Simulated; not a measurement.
**Si₂GeH (doublet): inputs that go wrong**

2 inputs are run for Si₂GeH (doublet) as typed; the log has to tell whether the result can be used and what must change.

Method: the settings change from run to run; program: unnamed code, Gaussian basis.

23 further runs of the same task are left out: 9 that didn't finish, 14 set aside as unsound or not needed. Runs told in other sessions of the task aren't counted.

## Step 1: The geometry

The geometry is a PBE0/def2-TZVP stationary point (not a proven minimum). No spin-orbit coupling is included. The filled d shell of Ge may be among the frozen orbitals whatever the setting's name suggests.

4 atoms, charge 0, spin multiplicity 2.

Atoms are counted from 1 here; the program's logs count them from 0.

Bond lengths: Ge1–Si2 2.310 Å, Si2–Si3 2.169 Å, Si3–H4 1.646 Å. Angles: Ge1–Si2–Si3 164.5°, Si2–Si3–H4 53.2°.

## Step 2: Try 1

File in.yaml:

```yaml
crystal:
  periodic: [false, false, false]
  atoms:
    - {symbol: Ge, position_ang: [-0.000322, -0.228344, 2.499916]}
    - {symbol: Si, position_ang: [0.000023, -0.519392, 0.208777]}
    - {symbol: Si, position_ang: [-0.000451, -0.207085, -1.937642]}
    - {symbol: H, position_ang: [0.000751, 0.954822, -0.771052]}
basis:
  gaussian: {orbitals: cc-pVDZ}
magnetization: {spin_polarized: false, initial_magnetization: 1}
correlation: {method: fic_mrcisd_q, electrons: outside_noble_gas, active_space: {window: {electrons: 3, orbitals: 3}, places: [1, 2]}}
```

Launch:

```
$ dft run in.yaml --threads 1 --pin off --events-out ev --progress --plain --max-ram 2393MiB
```

The log of the run:

```text
Error: invalid value for `correlation.active_space`: name one of window, places and ras
```


Diagnosis: The run was refused. The active space is defined twice. Cure: keep one definition.

## Step 3: Try 2

File in.yaml:

```yaml
crystal:
  periodic: [false, false, false]
  atoms:
    - {symbol: Ge, position_ang: [-0.000322, -0.228344, 2.499916]}
    - {symbol: Si, position_ang: [0.000023, -0.519392, 0.208777]}
    - {symbol: Si, position_ang: [-0.000451, -0.207085, -1.937642]}
    - {symbol: H, position_ang: [0.000751, 0.954822, -0.771052]}
basis:
  gaussian: {orbitals: cc-pVDZ}
magnetization: {spin_polarized: false, initial_magnetization: 1}
correlation: {active_space: {window: {electrons: 3, orbitals: 3}, states: [{multiplicity: 2, weights: [1, 1]}], root: 2}}
```

The command is unchanged.

The log of the run:

```text
Error: the active space averages no state 2, counted from zero
```


**Diagnosis.** The run was refused. The root asked for lies beyond the states averaged. Cure: average more states or name a lower root.

## Step 4: How the runs ended

| try | level | ended | cause | time |
| --- | --- | --- | --- | --- |
| 1 | MRCISD+Q(3,3)/cc-pVDZ | refused | the active space is defined twice | 0.03 s |
| 2 | CASSCF(3,3)/cc-pVDZ | refused | the root asked for lies beyond the states averaged | 0.03 s |

2 refused.
